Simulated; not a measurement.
# Hg2Pt: one candidate structure, part 3 of 3

Where does Hg2Pt go from the start given, MoSi2 (C11b) type (I4/mmm, No. 139)?

DFT PBE, scalar-relativistic, plane waves, PAW.

## Step 4: The relaxation

input.yaml reads:

```yaml
crystal:
  lattice:
    - [-1.8544935717, 1.8544935717, 4.3368265813]
    - [1.8544935717, -1.8544935717, 4.3368265813]
    - [1.8544935717, 1.8544935717, -4.3368265813]
  atoms:
    - { symbol: Hg, position: [0.6639906751, 0.6639906751, 0.0] }
    - { symbol: Hg, position: [0.3360093249, 0.3360093249, 0.0] }
    - { symbol: Pt, position: [0.0, 0.0, 0.0] }
basis:
  ecutwfc: 420
kpoints:
  mp_grid: { grid: [18, 18, 18] }
hamiltonian:
  xc: pbe
scf:
  occupations: { method: gaussian, width: 0.1 }
output:
  forces: true
  stress: true
  eigenvalues: true
relax:
  adjacent_minimum: "off"
  f_tol: 0.01
  max_steps: 80
  cell: { stress_tol: 0.05 }
```

Run with:

```
> dft run input.yaml --threads 1 --pin off --max-ram 2560MiB --backend cpu --events-out ev --progress --plain --runs-dir out
```

Standard output:

```text
Warning: RAYON_NUM_THREADS=1 ignored (pool sized by the plan → 1); use --threads N
Engine: dft, aarch64-unknown-linux-gnu
Pseudopotentials: kind: paw
Pseudopotential: Hg, paw, valence charge 20, recommended cutoff 420 eV (normal), Hg.paw
Pseudopotential: Pt, paw, valence charge 18, recommended cutoff 420 eV (normal), Pt.paw
Functional definition: PBE
  parameter kappa = 0.804
  parameter beta = 0.06672455060314922
  exchange = pbe_x(kappa = kappa, mu = beta*pi^2/3)
  correlation = pbe_c(beta = beta)
Crystal: 3 atoms, lattice volume = 59.660 Å³
Basis set: ecut = 420 eV, 1171 PW (Γ), exchange–correlation on 72×72×72 points (8 copies of the dense FFT grid, shifted against one another)
Bands: 35, of which v1, the nominal top of the filled ones, is band 29 counted from 1 (28 counted from 0)
Symmetry: 16 space group operations
Space group: I4/mmm (ITA 139), of the structure as read, at distance tolerance 3.9e-5 Å
k-points: 480 of 5832
Non-local potential: Hg, projectors of the file, l = 0: 3, l = 1: 2, l = 2: 2, l = 3: 1
Non-local potential: Pt, projectors of the file, l = 0: 3, l = 1: 2, l = 2: 2, l = 3: 1
PAW form: soft (Blöchl's): semilocal exchange-correlation on the pseudo side does not see the compensation charge
PAW one-centre angular grid: Hg, 590 points (default); XC on 64 Gauss nodes
PAW one-centre angular grid: Pt, 590 points (default); XC on 64 Gauss nodes
Initial density: superposition of atomic densities (neutral atoms: chi_scale 0, normalization atom), corrected by the library's trained network
Initial wavefunctions: pseudopotential atomic-orbital guess
Functional: x = pbe(κ = 0.804, μ = 0.2195149727645171), c = pbe(β = 0.06672455060314922)
SCF iter   1: F=—  HF=-40149.410816 eV  |F-HF|=—  |Δ(HF+E_count)|=         —  Δρ=2.20e-3  dr2=2.26e-3  ethr=1.77e-3  ⟨swp⟩=5.4  Hψ=57606  notcnv=0  defer=107
preconditioner: auto → Kerker (q_TF=auto, 2.715 Å⁻¹)  [metal: Δε(μ)=0.004 eV  Ē_g=10.876 eV  σ=0.100 eV  W_gap=0.02  n_scr=14 (ndim 8)  ℏωp=28.0 eV  f_vac=0.000  D(μ)=1.34/eV (n_scr^D=10)]
SCF iter   2: F=—  HF=-40149.413384 eV  |F-HF|=—  |Δ(HF+E_count)|=   2.57e-3  Δρ=1.19e-3  dr2=5.85e-4  ethr=3.90e-6  ⟨swp⟩=2.1  Hψ=28633  notcnv=0  defer=114
SCF iter   3: F=—  HF=-40149.413512 eV  |F-HF|=—  |Δ(HF+E_count)|=   1.28e-4  Δρ=3.65e-4  dr2=9.99e-5  ethr=1.01e-6  ⟨swp⟩=2.0  Hψ=19440  notcnv=0  defer=114
SCF iter   4: F=—  HF=-40149.413508 eV  |F-HF|=—  |Δ(HF+E_count)|=   4.41e-6  Δρ=1.10e-4  dr2=9.17e-6  ethr=1.72e-7  ⟨swp⟩=2.0  Hψ=18065  notcnv=0  defer=114
SCF iter   5: F=—  HF=-40149.413508 eV  |F-HF|=—  |Δ(HF+E_count)|=   5.97e-9  Δρ=2.26e-5  dr2=2.63e-7  ethr=1.58e-8  ⟨swp⟩=2.4  Hψ=21695  notcnv=0  defer=114
SCF iter   6: F=-40149.413508 eV  HF=-40149.413508 eV  |F-HF|=6.85e-9  |Δ(HF+E_count)|=   7.57e-8  Δρ=7.17e-6  dr2=3.69e-8  ethr=1.72e-10  ⟨swp⟩=7.5  Hψ=64656  notcnv=0
SCF 1 converged in 6 iterations: F = -40149.413508 eV  dr2 = 3.69e-8
relax step   1: F+E_penalty+E_count = -40149.41350785 eV  Δ(F+E_penalty+E_count) = +0.000e0 eV  max|allowed force component| = 5.751e-2 eV/Å  Δτ_max = 0.0000 Å  P = -0.003 GPa  Ω = 59.660 Å³  (6 SCF iters, dr2 threshold 1.00e-7 eV, accepted)
Crystal: 3 atoms, lattice volume = 59.662 Å³
Initial density: handed on by an earlier stage of this run
Initial wavefunctions: those handed on with the density
iter 1 solved again at ethr=1.43e-7 eV; its pass at ethr=3.10e-3 eV (dr2=8.28e-5 eV) is discarded
SCF iter   1: F=—  HF=-40149.413735 eV  |F-HF|=—  |Δ(HF+E_count)|=         —  Δρ=6.57e-4  dr2=4.41e-5  ethr=1.43e-7  ⟨swp⟩=3.0  Hψ=74418  notcnv=0
preconditioner: auto → Kerker (q_TF=auto, 2.715 Å⁻¹)  [metal: Δε(μ)=0.004 eV  Ē_g=10.869 eV  σ=0.100 eV  W_gap=0.02  n_scr=14 (ndim 8)  ℏωp=28.0 eV  f_vac=0.000  D(μ)=1.33/eV (n_scr^D=10)]
SCF iter   2: F=—  HF=-40149.413734 eV  |F-HF|=—  |Δ(HF+E_count)|=   7.50e-7  Δρ=3.58e-4  dr2=1.42e-5  ethr=7.61e-8  ⟨swp⟩=1.0  Hψ=16800  notcnv=0
SCF iter   3: F=—  HF=-40149.413735 eV  |F-HF|=—  |Δ(HF+E_count)|=   5.27e-7  Δρ=2.50e-5  dr2=6.76e-7  ethr=2.45e-8  ⟨swp⟩=2.0  Hψ=23239  notcnv=0
SCF iter   4: F=-40149.413734 eV  HF=-40149.413735 eV  |F-HF|=5.04e-8  |Δ(HF+E_count)|=   8.09e-8  Δρ=9.64e-6  dr2=8.71e-8  ethr=3.56e-10  ⟨swp⟩=5.1  Hψ=63229  notcnv=0
SCF 2 converged in 4 iterations: F = -40149.413734 eV  dr2 = 8.71e-8
relax step   2: F+E_penalty+E_count = -40149.41373445 eV  Δ(F+E_penalty+E_count) = -2.266e-4 eV  max|allowed force component| = 4.600e-2 eV/Å  Δτ_max = 0.0097 Å  P = -0.011 GPa  Ω = 59.662 Å³  energy of the carried Pulay correction = -5.879e-7 eV  (4 SCF iters, dr2 threshold 2.07e-7 eV, accepted)
Crystal: 3 atoms, lattice volume = 59.618 Å³
iter 1 solved again at ethr=3.47e-8 eV; its pass at ethr=3.10e-3 eV (dr2=2.01e-5 eV) is discarded
SCF iter   1: F=—  HF=-40149.413998 eV  |F-HF|=—  |Δ(HF+E_count)|=         —  Δρ=2.37e-4  dr2=7.07e-6  ethr=3.47e-8  ⟨swp⟩=3.1  Hψ=79838  notcnv=0
preconditioner: auto → Kerker (q_TF=auto, 2.716 Å⁻¹)  [metal: Δε(μ)=0.009 eV  Ē_g=10.874 eV  σ=0.100 eV  W_gap=0.05  n_scr=14 (ndim 8)  ℏωp=28.0 eV  f_vac=0.000  D(μ)=1.33/eV (n_scr^D=10)]
SCF iter   2: F=—  HF=-40149.413998 eV  |F-HF|=—  |Δ(HF+E_count)|=   4.50e-7  Δρ=1.31e-4  dr2=2.14e-6  ethr=1.22e-8  ⟨swp⟩=1.0  Hψ=16800  notcnv=0
SCF iter   3: F=—  HF=-40149.413998 eV  |F-HF|=—  |Δ(HF+E_count)|=   7.11e-8  Δρ=1.41e-5  dr2=1.50e-7  ethr=3.68e-9  ⟨swp⟩=2.5  Hψ=23859  notcnv=0
SCF iter   4: F=-40149.413998 eV  HF=-40149.413998 eV  |F-HF|=2.09e-8  |Δ(HF+E_count)|=   6.49e-9  Δρ=5.67e-6  dr2=3.77e-8  ethr=2.28e-10  ⟨swp⟩=4.6  Hψ=51339  notcnv=0
SCF 3 converged in 4 iterations: F = -40149.413998 eV  dr2 = 3.77e-8
relax step   3: F+E_penalty+E_count = -40149.41399760 eV  Δ(F+E_penalty+E_count) = -2.631e-4 eV  max|allowed force component| = 3.972e-3 eV/Å  Δτ_max = 0.0033 Å  P = +0.014 GPa  Ω = 59.618 Å³  energy of the carried Pulay correction = +1.488e-5 eV  (4 SCF iters, dr2 threshold 1.32e-7 eV, accepted)
Crystal: 3 atoms, lattice volume = 59.603 Å³
iter 1 solved again at ethr=5.70e-8 eV; its pass at ethr=3.10e-3 eV (dr2=3.31e-5 eV) is discarded
SCF iter   1: F=—  HF=-40149.414063 eV  |F-HF|=—  |Δ(HF+E_count)|=         —  Δρ=1.28e-4  dr2=3.25e-6  ethr=5.70e-8  ⟨swp⟩=2.7  Hψ=70099  notcnv=0
preconditioner: auto → Kerker (q_TF=auto, 2.716 Å⁻¹)  [metal: Δε(μ)=0.009 eV  Ē_g=10.873 eV  σ=0.100 eV  W_gap=0.05  n_scr=14 (ndim 8)  ℏωp=28.0 eV  f_vac=0.000  D(μ)=1.34/eV (n_scr^D=10)]
SCF iter   2: F=—  HF=-40149.414063 eV  |F-HF|=—  |Δ(HF+E_count)|=   4.63e-7  Δρ=7.11e-5  dr2=9.98e-7  ethr=5.60e-9  ⟨swp⟩=1.4  Hψ=17175  notcnv=0
SCF iter   3: F=—  HF=-40149.414063 eV  |F-HF|=—  |Δ(HF+E_count)|=   3.46e-9  Δρ=1.15e-5  dr2=8.70e-8  ethr=1.72e-9  ⟨swp⟩=2.8  Hψ=27814  notcnv=0
SCF iter   4: F=-40149.414063 eV  HF=-40149.414063 eV  |F-HF|=2.89e-9  |Δ(HF+E_count)|=   2.48e-9  Δρ=4.66e-6  dr2=1.61e-8  ethr=6.92e-11  ⟨swp⟩=4.7  Hψ=54332  notcnv=0
SCF 4 converged in 4 iterations: F = -40149.414063 eV  dr2 = 1.61e-8
relax step   4: F+E_penalty+E_count = -40149.41406293 eV  Δ(F+E_penalty+E_count) = -6.533e-5 eV  max|allowed force component| = 3.938e-3 eV/Å  Δτ_max = 0.0002 Å  P = -0.003 GPa  Ω = 59.603 Å³  energy of the carried Pulay correction = +2.037e-5 eV  (4 SCF iters, dr2 threshold 4.01e-8 eV, accepted)
Crystal: 3 atoms, lattice volume = 59.550 Å³
iter 1 solved again at ethr=1.08e-7 eV; its pass at ethr=3.10e-3 eV (dr2=6.25e-5 eV) is discarded
SCF iter   1: F=—  HF=-40149.414110 eV  |F-HF|=—  |Δ(HF+E_count)|=         —  Δρ=1.88e-4  dr2=7.70e-6  ethr=1.08e-7  ⟨swp⟩=2.7  Hψ=70885  notcnv=0
preconditioner: auto → Kerker (q_TF=auto, 2.716 Å⁻¹)  [metal: Δε(μ)=0.018 eV  Ē_g=10.877 eV  σ=0.100 eV  W_gap=0.10  n_scr=14 (ndim 8)  ℏωp=28.1 eV  f_vac=0.000  D(μ)=1.33/eV (n_scr^D=10)]
SCF iter   2: F=—  HF=-40149.414111 eV  |F-HF|=—  |Δ(HF+E_count)|=   1.15e-6  Δρ=1.03e-4  dr2=2.10e-6  ethr=1.33e-8  ⟨swp⟩=1.6  Hψ=17320  notcnv=0
SCF iter   3: F=—  HF=-40149.414114 eV  |F-HF|=—  |Δ(HF+E_count)|=   2.96e-6  Δρ=1.98e-5  dr2=2.33e-7  ethr=3.61e-9  ⟨swp⟩=2.7  Hψ=25913  notcnv=0
SCF iter   4: F=—  HF=-40149.414114 eV  |F-HF|=—  |Δ(HF+E_count)|=   3.78e-9  Δρ=6.95e-6  dr2=2.67e-8  ethr=4.02e-10  ⟨swp⟩=2.0  Hψ=20870  notcnv=0
SCF iter   5: F=-40149.414114 eV  HF=-40149.414114 eV  |F-HF|=4.07e-10  |Δ(HF+E_count)|=   7.94e-9  Δρ=1.48e-6  dr2=1.31e-9  ethr=1.16e-11  ⟨swp⟩=4.2  Hψ=56174  notcnv=0
SCF 5 converged in 5 iterations: F = -40149.414114 eV  dr2 = 1.31e-9
relax step   5: F+E_penalty+E_count = -40149.41411366 eV  Δ(F+E_penalty+E_count) = -5.073e-5 eV  max|allowed force component| = 2.565e-3 eV/Å  Δτ_max = 0.0008 Å  P = +0.034 GPa  Ω = 59.550 Å³  energy of the carried Pulay correction = +3.902e-5 eV  (5 SCF iters, dr2 threshold 6.71e-9 eV, accepted)
Initial wavefunctions: pseudopotential atomic-orbital guess (no wavefunctions were taken with the density)
iter 1 solved again at ethr=1.97e-8 eV; its pass at ethr=3.10e-3 eV (dr2=1.14e-5 eV) is discarded
SCF iter   1: F=—  HF=-40149.414074 eV  |F-HF|=—  |Δ(HF+E_count)|=         —  Δρ=2.62e-5  dr2=2.69e-8  ethr=1.97e-8  ⟨swp⟩=3.1  Hψ=100755  notcnv=0
preconditioner: auto → Kerker (q_TF=auto, 2.716 Å⁻¹)  [metal: Δε(μ)=0.017 eV  Ē_g=10.877 eV  σ=0.100 eV  W_gap=0.10  n_scr=14 (ndim 8)  ℏωp=28.1 eV  f_vac=0.000  D(μ)=1.33/eV (n_scr^D=10)]
SCF iter   2: F=—  HF=-40149.414077 eV  |F-HF|=—  |Δ(HF+E_count)|=   3.88e-6  Δρ=1.35e-5  dr2=6.91e-9  ethr=4.64e-11  ⟨swp⟩=2.3  Hψ=27835  notcnv=0
SCF iter   3: F=—  HF=-40149.414078 eV  |F-HF|=—  |Δ(HF+E_count)|=   2.20e-7  Δρ=7.91e-7  dr2=2.09e-10  ethr=1.19e-11  ⟨swp⟩=2.0  Hψ=24874  notcnv=0
SCF iter   4: F=—  HF=-40149.414078 eV  |F-HF|=—  |Δ(HF+E_count)|=  2.91e-10  Δρ=2.45e-7  dr2=3.38e-11  ethr=1.00e-12  ⟨swp⟩=5.9  Hψ=73701  notcnv=0
SCF iter   5: F=-40149.414078 eV  HF=-40149.414078 eV  |F-HF|=0.00e0  |Δ(HF+E_count)|=  7.28e-12  Δρ=8.00e-8  dr2=5.35e-12  ethr=1.00e-12  ⟨swp⟩=5.0  Hψ=59980  notcnv=0
SCF 6 converged in 5 iterations: F = -40149.414078 eV  dr2 = 5.35e-12
relax step   6: F+E_penalty+E_count = -40149.41407766 eV  Δ(F+E_penalty+E_count) = +3.600e-5 eV  max|allowed force component| = 2.567e-3 eV/Å  Δτ_max = 0.0000 Å  P = +0.034 GPa  Ω = 59.550 Å³  stress off target by 4.55e-2 GPa  SCF on the basis re-selected at this cell (its energy is not comparable with the rows above)  (5 SCF iters)
basis re-selected at this cell: Δ(F+E_penalty+E_count) = +3.600e-5 eV, ΔP = +0.000 GPa vs the last step (what re-selecting the basis moved, of the pressure what is left beyond the Pulay correction that the steps carried, after the strain that the cell walked since its last selection, with what the two solves' SCF thresholds leave and, on support functions, any second-order correction that the steps lacked; it is no measure of the basis error at this ecutwfc). This SCF's stress stands 4.55e-2 GPa from its target on what of the cell is left free (relax.cell.stress_tol is 5.00e-2 GPa) and its largest allowed force component is 2.57e-3 eV/Å (relax.f_tol is 1.00e-2 eV/Å): within both
SCF converged after 5 iterations
Free energy (F): -40149.414078 eV
Harris-Foulkes:  -40149.414078 eV  (|F-HF|=0.00e0)
Internal energy: -40149.407405 eV  (E = F + TS)
E sigma→0 (E₀):  -40149.410741 eV
Entropy (-TS):   -0.006673 eV (-2.224 meV/atom)
Fermi energy:    17.669197 eV
--- Per-component energies (eV) ---
  E_band       = -880.471378
  E_kinetic    = 1845.023680
  E_local      = -6317.922388  (includes V_loc(G=0)·N_el)
  E_nonlocal   = 345.697495
  E_hartree    = 2621.473758
  E_xc         = -702.485886
  E_vxc        = -827.335620  (∫ρ·V_xc dr)
  E_paw        = -29341.965736  (= ΣΔE_a)
  E_vpaw       = -1168.884135  (= ΣTr[D̂ρ^β])
  E_aug_tail   = 0.002018  (compensation charges beyond the density's cutoff)
  E_ewald      = -8599.230346
  E_smearing   = -0.006673  (= −TS)
  E_closure    = -0.000000  (closes the sum)
  Σ components = -40149.414078   (vs F -40149.414078, Δ=0.00e0)
--- Forces (eV/Å), atoms counted from 1 ---
  atom   1  Hg     0.00000000     0.00000000    -0.00256747
  atom   2  Hg     0.00000000     0.00000000     0.00256747
  atom   3  Pt    -0.00000000     0.00000000    -0.00000000
  max |Σ_I F_I| component: 4.34e-19 eV/Å
--- Stress (GPa, compression-positive) ---
        0.027973       0.000000       0.000000
        0.000000       0.027973       0.000000
        0.000000       0.000000       0.045493
  P = ⅓ Tr σ = 0.0338 GPa (0.338 kbar)
--- Band table (eV; the first three rows and the last of 480) ---
  k-point 0: bands = ["-97.2807", "-97.2768", "-79.7409", "-45.7798", "-45.7286", "-45.7286", "-45.7158", "-45.7039", "-45.7039", "-34.0510", "-33.9826", "-33.9826", "8.1064", "9.9886", "10.1887", "10.3253", "10.4198", "10.7757", "10.7757", "10.8037", "10.8037", "10.8203", "11.6180", "14.2422", "15.3496", "15.3718", "15.3718", "16.2335", "18.7263", "20.3435", "24.1714", "24.9742", "24.9742", "24.9906", "25.0141"]
  k-point 1: bands = ["-97.2807", "-97.2768", "-79.7409", "-45.7797", "-45.7287", "-45.7286", "-45.7150", "-45.7047", "-45.7038", "-34.0509", "-33.9828", "-33.9828", "8.1853", "10.0060", "10.1742", "10.3103", "10.4167", "10.6751", "10.7618", "10.8016", "10.8063", "10.9297", "11.6114", "14.2939", "15.3563", "15.3628", "15.3697", "16.2235", "18.8767", "20.4114", "23.1053", "23.5555", "24.6599", "24.8067", "26.1040"]
  k-point 2: bands = ["-97.2806", "-97.2769", "-79.7409", "-45.7794", "-45.7292", "-45.7287", "-45.7131", "-45.7072", "-45.7037", "-34.0508", "-33.9834", "-33.9833", "8.4101", "10.0568", "10.0972", "10.3122", "10.4033", "10.5749", "10.7385", "10.7886", "10.8149", "11.0535", "11.6139", "14.4251", "15.3080", "15.3702", "15.4066", "16.1803", "19.2841", "20.6133", "21.8368", "22.2969", "23.9871", "24.2694", "27.5705"]
  k-point 479: bands = ["-97.2791", "-97.2784", "-79.7409", "-45.7630", "-45.7325", "-45.7325", "-45.7325", "-45.6999", "-45.6999", "-34.0514", "-33.9825", "-33.9825", "9.3389", "9.6833", "9.8739", "10.2681", "10.2681", "10.4221", "10.7556", "11.1865", "11.3140", "11.3400", "11.3400", "12.2269", "15.3593", "15.9652", "15.9652", "16.0472", "16.2816", "20.7098", "20.7098", "22.8128", "27.6124", "28.4725", "30.5184"]
--- Relaxed structure (5 steps of the walk, 5 accepted, 1 SCFs on fresh bases) ---
  F+E_penalty+E_count = -40149.41407766 eV   max|allowed force component| = 2.567e-3 eV/Å   (the final SCF, on the basis selected at the relaxed cell)
  cell:  # Å, volume = 59.5505 Å³
    - [-1.8484220688661979, 1.8484220688661979, 4.357353923576681]
    - [1.8484220688661979, -1.8484220688661979, 4.357353923576681]
    - [1.8484220688661979, 1.8484220688661979, -4.357353923576681]
  atoms:
    - { symbol: Hg, position: [0.6631754625544287, 0.6631754625544287, 4.801892055634046e-35] }
    - { symbol: Hg, position: [0.3368245374455714, 0.3368245374455714, 2.1539437926527173e-35] }
    - { symbol: Pt, position: [7.916634006860077e-20, 7.916634006860078e-20, 1.7173454124774149e-35] }
```

Run time: 4.4 min. Hardware: 1 thread of Arm Neoverse V1, shared host; peak memory 0.9 GiB.

Step by step:

| step | energy from step 1 (eV/cell) | largest force component (eV/Å) | pressure (GPa) | volume (Å³) |
| --- | --- | --- | --- | --- |
| 1 | 0.0000 | 0.0575 | 0.00 | 59.66 |
| 2 | -0.0002 | 0.0460 | -0.01 | 59.66 |
| 3 | -0.0005 | 0.0040 | 0.01 | 59.62 |
| 4 | -0.0006 | 0.0039 | 0.00 | 59.60 |
| 5 | -0.0006 | 0.0026 | 0.03 | 59.55 |
| 6 | -0.0006 | 0.0026 | 0.03 | 59.55 |

Step 1 is the start. Step 6 repeats the geometry before it on a plane-wave basis chosen anew for that cell, so its energy need not be comparable with the rows above.

Lengths and angles in the start's conventional setting:

|  | before | after | change |
| --- | --- | --- | --- |
| a (Å) | 3.709 | 3.697 | -0.3 % |
| b (Å) | 3.709 | 3.697 | -0.3 % |
| c (Å) | 8.674 | 8.715 | +0.5 % |
| volume (Å³/atom) | 19.89 | 19.85 | -0.2 % |
| shortest distance (Å) | 2.845 | 2.844 | 0.0 % |
| space group (0.01 Å) | I4/mmm | I4/mmm | same |

The run keeps the 16 symmetry operations of the start, so it could not have lowered the symmetry.

## Step 5: Results

What follows sums up all 3 parts. Changes of volume or cell count from the first structure of part 1.

Formation energies count from the elements, computed with the same settings in runs not shown here.

| quantity | value |
| --- | --- |
| cell (conventional) | a = 3.697 Å, b = 3.697 Å, c = 8.715 Å, α = 90.00°, β = 90.00°, γ = 90.00° |
| space group | I4/mmm (No. 139) |
| volume | 19.85 Å³/atom |
| gap on the mesh | none (metal) |
| formation energy from the elements | +0.164 eV/atom |

In words: The space group stayed I4/mmm, and from the first guess the volume went from 20.97 to 19.85 Å³/atom. The formation energy of +0.16 eV/atom is positive, so the elements lie lower than this structure; another structure of the compound can lie lower. Spin-orbit coupling is left out for Hg, Pt.
